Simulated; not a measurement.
# CrSeO (2H monolayer (Janus) type, one sheet): Wannier runs under varied settings

Aim: run 5 Wannier inputs for CrSeO (2H monolayer (Janus) type, one sheet) as typed, and read from each log whether it ends well.

Computed with an electronic-structure code (plane waves, PAW; the settings change from run to run, as each input shows, unless a step's input says otherwise).

1 further run of the same task is left out (it didn't finish).

## Step 1: The structure to begin with

Symmetry: P3m1, No. 156, trigonal system. Conventional cell: a = 2.918 Å, b = 2.918 Å, c = 29.638 Å, α = 90.00°, β = 90.00°, γ = 120.00°. Around Cr (site symmetry 3m) lie 3 O at 1.95 Å and 3 Se at 2.40 Å. O (site symmetry 3m) is surrounded by 3 Cr at 1.95 Å. Around Se (site symmetry 3m) lie 3 Cr at 2.40 Å.

As a file:

```
Cr O Se
1.0
     2.91795    0.00000    0.00000
    -1.45897    2.52702    0.00000
     0.00000    0.00000   29.63752
Cr O Se
1 1 1
Direct
  0.33333 0.66667 0.31189
  0.66667 0.33333 0.34474
  0.66667 0.33333 0.25438
```

Cell and atoms come from an earlier r2SCAN relaxation. No spin polarisation is used; should the compound be magnetic, its bands and low-energy spectrum would differ. The cell holds one sheet and vacuum, and is periodic in the plane alone; ε, where given, is a mean over the whole height of the cell, so ε₂ and ε₁ − 1 scale inversely with that height and aren't the sheet's own values.

## Step 2: Try 1

input.yaml

```yaml
crystal:
  lattice:
    - [2.917945611, 0.0, 0.0]
    - [-1.4589728055, 2.527015026, 0.0]
    - [0.0, 0.0, 29.6375219608]
  atoms:
    - { symbol: Cr, position: [0.3333333333, 0.6666666667, 0.3118933484] }
    - { symbol: O, position: [0.6666666667, 0.3333333333, 0.3447368733] }
    - { symbol: Se, position: [0.6666666667, 0.3333333333, 0.2543771168] }
  periodic: [true, true, false]
kpoints:
  mp_grid: { grid: [9, 9, 1] }
  band_path:
    path:
      - [0, 0, 0]
      - [0.5, 0, 0]
      - [0.3333333333333, 0.3333333333333, 0]
      - [0, 0, 0]
    npoints: 10
hamiltonian:
  xc: pbe
scf:
  occupations: { method: fermi_dirac, width: 0.02 }
  n_extra_bands: 6
output:
  forces: false
  stress: false
  eigenvalues: true
  wannier:
    kmesh: [6, 6, 1]
    projections:
      - { species: O, l: s, shell: 2 }
      - { species: O, l: p, shell: 2 }
      - { species: Se, l: s, shell: 4 }
      - { species: Se, l: p, shell: 4 }
    minimise: true
    write_hr: true
    conv_tol: 1.0e-08
    max_iter: 3000
  write_density: true
  write_potential: true
  elf: true
  volumetric_format: npy
```

Output, shortened:

```text
scf.n_extra_bands = 6 over 18 filled bands (N_el = 36.0): the run solves 24 bands
[...]
Pseudopotentials: kind: paw
Pseudopotential: Cr, paw, valence charge 14, recommended cutoff 420 eV (normal), Cr.paw
Pseudopotential: O, paw, valence charge 6, recommended cutoff 420 eV (normal), O.paw
Pseudopotential: Se, paw, valence charge 16, recommended cutoff 420 eV (normal), Se.paw
Functional definition: PBE
[...]
Crystal: 3 atoms, lattice volume = 218.538 Å³
Basis set: ecut = 420 eV, 4227 PW (Γ)
Bands: 24, of which v1, the nominal top of the filled ones, is band 18 counted from 1 (17 counted from 0)
Symmetry: 6 space group operations
Space group: P3m1 (ITA 156), of the structure as read, at distance tolerance 6.0e-5 Å
k-points: 12 of 81 (time reversal used)
[...]
SCF iter   1: F=—  HF=-9414.489317 eV  |F-HF|=—  |Δ(HF+E_count)|=         —  Δρ=7.11e-3  dr2=2.77e-1  ethr=1.77e-3  ⟨swp⟩=14.3  Hψ=2326  notcnv=0
[...]
SCF iter   9: F=-9414.467351 eV  HF=-9414.467351 eV  |F-HF|=2.21e-8  |Δ(HF+E_count)|=   6.73e-7  Δρ=3.99e-6  dr2=3.88e-8  ethr=2.78e-10  ⟨swp⟩=8.0  Hψ=1160  notcnv=0
[...]
NSCF: frozen V_eff on 31 k-points, pencils in batches of 32, up to order 108
NSCF: frozen V_eff on 10 k-points, pencils in batches of 32, up to order 96
WARN: eigensolver did not converge in 10 slots of this pass, the one above among them; of largest residual over every band (k=2): 2 band(s) unlocked (lowest unlocked band 22, counted from 0; max residual 3.54e-1 eV among the unlocked bands, 3.54e-1 eV over every band); of lowest unlocked [...]
the Wannier pass solved 10 of the 36 points of its mesh, and has the states at the others by symmetry: states obtained by the crystal's operations at points that were solved too leave a residual of 1.82e-13 eV (read by the count's bands and the next), within 8.33e-6 eV
NSCF: frozen V_eff on 10 k-points, pencils in batches of 32, up to order 120
the Wannier pass solved 10 of the 36 points of its mesh, and has the states at the others by symmetry: states obtained by the crystal's operations at points that were solved too leave a residual of 6.71e-13 eV (read by the count's bands and the next), within 8.33e-6 eV
WARN: The output density's exchange-correlation potential varies sharply where the density is thin. Do not read a vacuum level from v_tot or v_xc, or from such a field of the output density. On a cell that repeats whose density bears no net charge and no dipole along the vacuum's axis use [...]
SCF converged after 9 iterations
Free energy (F): -9414.467351 eV
[...]
E sigma→0 (E₀):  -9414.465113 eV
Entropy (-TS):   -0.004476 eV (-1.492 meV/atom)
Fermi energy:    -5.149035 eV
[...]
--- Band table (eV; the first three rows and the last of 12) ---
  k-point 0: bands = ["-77.8376", "-54.0525", "-54.0525", "-53.9691", "-53.9691", "-53.9513", "-49.2475", "-49.0768", "-49.0768", "-24.5733", "-21.6204", "-12.0702", "-10.0149", "-10.0149", "-9.1360", "-6.6575", "-6.6575", "-4.9514", "-3.6039", "-3.6039", "-2.1469 (-2.1469°)", "-2.1469 [...]
  ° read free of the cell's end (the report's vacuum.weakly_bound_levels)
Wannier search: line search 1 of at most 3000: gauge-dependent spread (as the search counts it) 2.9921989 Å², largest recent change 3.1e-1 Å² and fall left 6.2e-3 Å² against conv_tol 1.0e-8 Å², 0 stops escaped
```

Run time: 34 s. Hardware: 1 × NVIDIA H100 80GB HBM3 with 2 threads of AMD EPYC 7R13 (Zen 3), shared host; peak host memory 1.3 GiB.

The run ended, but the log doubts its result. The cause: the eigensolver left some bands unconverged. The analysis is set aside.

## Step 3: Try 2

Changes to input.yaml since step 2:

```diff
@@ -29,3 +29,3 @@
   wannier:
-    kmesh: [6, 6, 1]
+    kmesh: [12, 12, 1]
     projections:
@@ -39,5 +39 @@
     max_iter: 3000
-  write_density: true
-  write_potential: true
-  elf: true
-  volumetric_format: npy
```

Output, shortened:

```text
scf.n_extra_bands = 6 over 18 filled bands (N_el = 36.0): the run solves 24 bands
[...]
[... 5 set-up lines as earlier in the session ...]
[...]
Crystal: 3 atoms, lattice volume = 218.538 Å³
Basis set: ecut = 420 eV, 4227 PW (Γ)
Bands: 24, of which v1, the nominal top of the filled ones, is band 18 counted from 1 (17 counted from 0)
[... 2 set-up lines as earlier in the session ...]
k-points: 12 of 81 (time reversal used)
[...]
SCF iter   1: F=—  HF=-9414.489317 eV  |F-HF|=—  |Δ(HF+E_count)|=         —  Δρ=7.11e-3  dr2=2.77e-1  ethr=1.77e-3  ⟨swp⟩=14.3  Hψ=2326  notcnv=0
[...]
WARN: eigensolver did not converge in 21 slots of this pass, the one above among them; of largest residual over every band (k=16): 2 band(s) unlocked (lowest unlocked band 22, counted from 0; max residual 6.30e-1 eV among the unlocked bands, 6.30e-1 eV over every band); of lowest unlocked [...]
the Wannier pass solved 21 of the 144 points of its mesh, and has the states at the others by symmetry: states obtained by the crystal's operations at points that were solved too leave a residual of 1.91e-13 eV (read by the count's bands and the next), within 5.56e-6 eV
NSCF: frozen V_eff on 21 k-points, pencils in batches of 32, up to order 120
the Wannier pass solved 21 of the 144 points of its mesh, and has the states at the others by symmetry: states obtained by the crystal's operations at points that were solved too leave a residual of 1.45e-13 eV (read by the count's bands and the next), within 5.56e-6 eV
SCF converged after 9 iterations
Free energy (F): -9414.467351 eV
[...]
E sigma→0 (E₀):  -9414.465113 eV
Entropy (-TS):   -0.004476 eV (-1.492 meV/atom)
Fermi energy:    -5.149035 eV
[...]
--- Band table (eV; the first three rows and the last of 12) ---
[... band rows left out ...]
[...]
  ° read free of the cell's end (the report's vacuum.weakly_bound_levels)
Wannier search: line search 1 of at most 3000: gauge-dependent spread (as the search counts it) 3.0810363 Å², largest recent change 4.1e-1 Å² and fall left 3.7e-3 Å² against conv_tol 1.0e-8 Å², 0 stops escaped
```

Run time: 12 s. Hardware: 1 × NVIDIA H100 80GB HBM3 with 2 threads of AMD EPYC 7R13 (Zen 3), shared host; peak host memory 1.3 GiB.

The run ended, but the log doubts its result. The cause: the eigensolver left some bands unconverged. The analysis is set aside.

## Step 4: Try 3

Changes to input.yaml since step 3:

```diff
@@ -29,8 +29,4 @@
   wannier:
-    kmesh: [12, 12, 1]
-    projections:
-      - { species: O, l: s, shell: 2 }
-      - { species: O, l: p, shell: 2 }
-      - { species: Se, l: s, shell: 4 }
-      - { species: Se, l: p, shell: 4 }
+    kmesh: [6, 6, 1]
+    projections: [{ species: O, l: p, shell: 2 }, { species: Se, l: p, shell: 4 }]
     minimise: true
```

Output, shortened:

```text
scf.n_extra_bands = 6 over 18 filled bands (N_el = 36.0): the run solves 24 bands
[...]
[... 5 set-up lines as earlier in the session ...]
[...]
Crystal: 3 atoms, lattice volume = 218.538 Å³
Basis set: ecut = 420 eV, 4227 PW (Γ)
Bands: 24, of which v1, the nominal top of the filled ones, is band 18 counted from 1 (17 counted from 0)
[... 2 set-up lines as earlier in the session ...]
k-points: 12 of 81 (time reversal used)
[...]
SCF iter   1: F=—  HF=-9414.489317 eV  |F-HF|=—  |Δ(HF+E_count)|=         —  Δρ=7.11e-3  dr2=2.77e-1  ethr=1.77e-3  ⟨swp⟩=14.3  Hψ=2326  notcnv=0
[...]
WARN: eigensolver did not converge in 10 slots of this pass, the one above among them; of largest residual over every band (k=2): 2 band(s) unlocked (lowest unlocked band 22, counted from 0; max residual 3.54e-1 eV among the unlocked bands, 3.54e-1 eV over every band); of lowest unlocked [...]
the Wannier pass solved 10 of the 36 points of its mesh, and has the states at the others by symmetry: states obtained by the crystal's operations at points that were solved too leave a residual of 1.82e-13 eV (read by the count's bands and the next), within 8.33e-6 eV
NSCF: frozen V_eff on 10 k-points, pencils in batches of 32, up to order 112
the Wannier pass solved 10 of the 36 points of its mesh, and has the states at the others by symmetry: states obtained by the crystal's operations at points that were solved too leave a residual of 3.72e-13 eV (read by the count's bands and the next), within 8.33e-6 eV
SCF converged after 9 iterations
Free energy (F): -9414.467351 eV
[...]
E sigma→0 (E₀):  -9414.465113 eV
Entropy (-TS):   -0.004476 eV (-1.492 meV/atom)
Fermi energy:    -5.149035 eV
[...]
--- Band table (eV; the first three rows and the last of 12) ---
[... band rows left out ...]
[...]
  ° read free of the cell's end (the report's vacuum.weakly_bound_levels)
Wannier search: line search 1 of at most 3000: gauge-dependent spread (as the search counts it) 0.3281280 Å², largest recent change 4.5e-2 Å² and fall left 3.5e-5 Å² against conv_tol 1.0e-8 Å², 0 stops escaped
```

Run time: 9.1 s. Hardware: 1 × NVIDIA H100 80GB HBM3 with 2 threads of AMD EPYC 7R13 (Zen 3), shared host; peak host memory 1.3 GiB.

The run ended, but the log doubts its result. The cause: the eigensolver left some bands unconverged. The analysis is set aside.

## Step 5: Try 4

Changes to input.yaml since step 4:

```diff
@@ -30,3 +30,6 @@
     kmesh: [6, 6, 1]
-    projections: [{ species: O, l: p, shell: 2 }, { species: Se, l: p, shell: 4 }]
+    projections:
+      - { species: Cr, l: d, shell: 3 }
+      - { species: O, l: p, shell: 2 }
+      - { species: Se, l: p, shell: 4 }
     minimise: true
@@ -35 +38,5 @@
     max_iter: 3000
+  write_density: true
+  write_potential: true
+  elf: true
+  volumetric_format: npy
```

Output, shortened:

```text
scf.n_extra_bands = 6 over 18 filled bands (N_el = 36.0): the run solves 24 bands
[...]
[... 5 set-up lines as earlier in the session ...]
[...]
Crystal: 3 atoms, lattice volume = 218.538 Å³
Basis set: ecut = 420 eV, 4227 PW (Γ)
Bands: 24, of which v1, the nominal top of the filled ones, is band 18 counted from 1 (17 counted from 0)
[... 2 set-up lines as earlier in the session ...]
k-points: 12 of 81 (time reversal used)
[...]
SCF iter   1: F=—  HF=-9414.489317 eV  |F-HF|=—  |Δ(HF+E_count)|=         —  Δρ=7.11e-3  dr2=2.77e-1  ethr=1.77e-3  ⟨swp⟩=14.3  Hψ=2326  notcnv=0
[...]
SCF iter   9: F=-9414.467351 eV  HF=-9414.467351 eV  |F-HF|=2.21e-8  |Δ(HF+E_count)|=   6.73e-7  Δρ=3.99e-6  dr2=3.88e-8  ethr=2.78e-10  ⟨swp⟩=8.0  Hψ=1160  notcnv=0
[...]
NSCF: frozen V_eff on 31 k-points, pencils in batches of 32, up to order 108
NSCF: frozen V_eff on 10 k-points, pencils in batches of 32, up to order 96
[...]
WARN: eigensolver did not converge in 10 slots of this pass, the one above among them; of largest residual over every band (k=2): 2 band(s) unlocked (lowest unlocked band 22, counted from 0; max residual 3.54e-1 eV among the unlocked bands, 3.54e-1 eV over every band); of lowest unlocked [...]
NSCF: frozen V_eff on 10 k-points
the Wannier pass solved 10 of the 36 points of its mesh, and has the states at the others by symmetry: states obtained by the crystal's operations at points that were solved too leave a residual of 2.39e-13 eV (read by the count's bands and the next), within 8.33e-6 eV
WARN: The output density's exchange-correlation potential varies sharply where the density is thin. Do not read a vacuum level from v_tot or v_xc, or from such a field of the output density. On a cell that repeats whose density bears no net charge and no dipole along the vacuum's axis use [...]
SCF converged after 9 iterations
Free energy (F): -9414.467351 eV
[...]
E sigma→0 (E₀):  -9414.465113 eV
Entropy (-TS):   -0.004476 eV (-1.492 meV/atom)
Fermi energy:    -5.149035 eV
[...]
--- Band table (eV; the first three rows and the last of 12) ---
[... band rows left out ...]
[...]
  ° read free of the cell's end (the report's vacuum.weakly_bound_levels)
Wannier search: line search 1 of at most 3000: gauge-dependent spread (as the search counts it) 0.5801525 Å², largest recent change 2.1e-1 Å² and fall left 1.2e-4 Å² against conv_tol 1.0e-8 Å², 0 stops escaped
WARN: <dir> 50 periodic images of 44 elements of H(R) lie 4.88e-4 to 1.95e-3 Å beyond their element's nearest image, near the 9.77e-4 Å window within which an element is shared among its images; whether they share it moves the interpolated H(k) by 6.0e-3 eV (Frobenius norm, root mean [...]
```

Wall time 13 s (1 × NVIDIA H100 80GB HBM3 with 2 threads of AMD EPYC 7R13 (Zen 3), shared host); peak host memory 1.3 GiB.

The run ended, but the log doubts its result. The cause: the eigensolver left some bands unconverged. The analysis is set aside.

## Step 6: Try 5

Changes to input.yaml since step 5:

```diff
@@ -23,3 +23,3 @@
   occupations: { method: fermi_dirac, width: 0.02 }
-  n_extra_bands: 6
+  n_extra_bands: 11
 output:
@@ -38,5 +38,2 @@
     max_iter: 3000
-  write_density: true
-  write_potential: true
-  elf: true
-  volumetric_format: npy
+    disentanglement: { window: [-14.95, 4.05], frozen_window: [-10.95, -3.95] }
```

Output, shortened:

```text
scf.n_extra_bands = 11 over 18 filled bands (N_el = 36.0): the run solves 29 bands
[...]
[... 5 set-up lines as earlier in the session ...]
[...]
Crystal: 3 atoms, lattice volume = 218.538 Å³
Basis set: ecut = 420 eV, 4227 PW (Γ)
Bands: 29, of which v1, the nominal top of the filled ones, is band 18 counted from 1 (17 counted from 0)
[... 2 set-up lines as earlier in the session ...]
k-points: 12 of 81 (time reversal used)
[...]
SCF iter   1: F=—  HF=-9414.488460 eV  |F-HF|=—  |Δ(HF+E_count)|=         —  Δρ=7.01e-3  dr2=2.78e-1  ethr=1.77e-3  ⟨swp⟩=12.8  Hψ=2753  notcnv=0  defer=4
[...]
SCF iter   9: F=-9414.467351 eV  HF=-9414.467351 eV  |F-HF|=6.59e-8  |Δ(HF+E_count)|=   8.28e-7  Δρ=2.80e-6  dr2=1.37e-8  ethr=2.78e-10  ⟨swp⟩=16.2  Hψ=2212  notcnv=0
[...]
WARN: eigensolver did not converge in 2 slots of this pass, the one above among them; of largest residual over every band (k=9): 3 band(s) unlocked (lowest unlocked band 26, counted from 0; max residual 1.05e-3 eV among the unlocked bands, 1.05e-3 eV over every band); of lowest unlocked [...]
the Wannier pass solved 10 of the 36 points of its mesh, and has the states at the others by symmetry: states obtained by the crystal's operations at points that were solved too leave a residual of 9.96e-14 eV (read by the count's bands and the next), within 8.33e-6 eV
NSCF: frozen V_eff on 10 k-points
the Wannier pass solved 10 of the 36 points of its mesh, and has the states at the others by symmetry: states obtained by the crystal's operations at points that were solved too leave a residual of 3.87e-13 eV (read by the count's bands and the next), within 8.33e-6 eV
SCF converged after 9 iterations
Free energy (F): -9414.467351 eV
[...]
E sigma→0 (E₀):  -9414.465113 eV
Entropy (-TS):   -0.004475 eV (-1.492 meV/atom)
Fermi energy:    -5.148974 eV
[...]
--- Band table (eV; the first three rows and the last of 12) ---
[...]
  ° read free of the cell's end (the report's vacuum.weakly_bound_levels)
Wannier search: line search 1 of at most 3000: gauge-dependent spread (as the search counts it) 0.5141456 Å², largest recent change 2.0e-1 Å² and fall left 9.6e-5 Å² against conv_tol 1.0e-8 Å², 0 stops escaped
WARN: <dir> 42 periodic images of 40 elements of H(R) lie 4.88e-4 to 1.95e-3 Å beyond their element's nearest image, near the 9.77e-4 Å window within which an element is shared among its images; whether they share it moves the interpolated H(k) by 4.9e-2 eV (Frobenius norm, root mean [...]
```

Wall time 31 s (1 × NVIDIA H100 80GB HBM3 with 2 threads of AMD EPYC 7R13 (Zen 3), shared host); peak host memory 1.3 GiB.

The run ended, but the log doubts its result. The cause: the eigensolver left some bands unconverged. The analysis is set aside.

## Step 7: How the runs ended

```tsv
try	settings	ended	fault	time
1	PBE, 8 functions, 6×6×1	ended with warnings	the eigensolver left some bands unconverged	34 s
2	PBE, 8 functions, 12×12×1	ended with warnings	the eigensolver left some bands unconverged	12 s
3	PBE, 6 functions, 6×6×1	ended with warnings	the eigensolver left some bands unconverged	9.1 s
4	PBE, 11 functions, 6×6×1	ended with warnings	the eigensolver left some bands unconverged	13 s
5	PBE, 11 functions, 6×6×1, window -14.95 to 4.05 eV, frozen -10.95 to -3.95 eV	ended with warnings	the eigensolver left some bands unconverged	31 s
```

**Reading.** 5 ended with warnings. No run passed without a fault or warning, so no result is quoted.
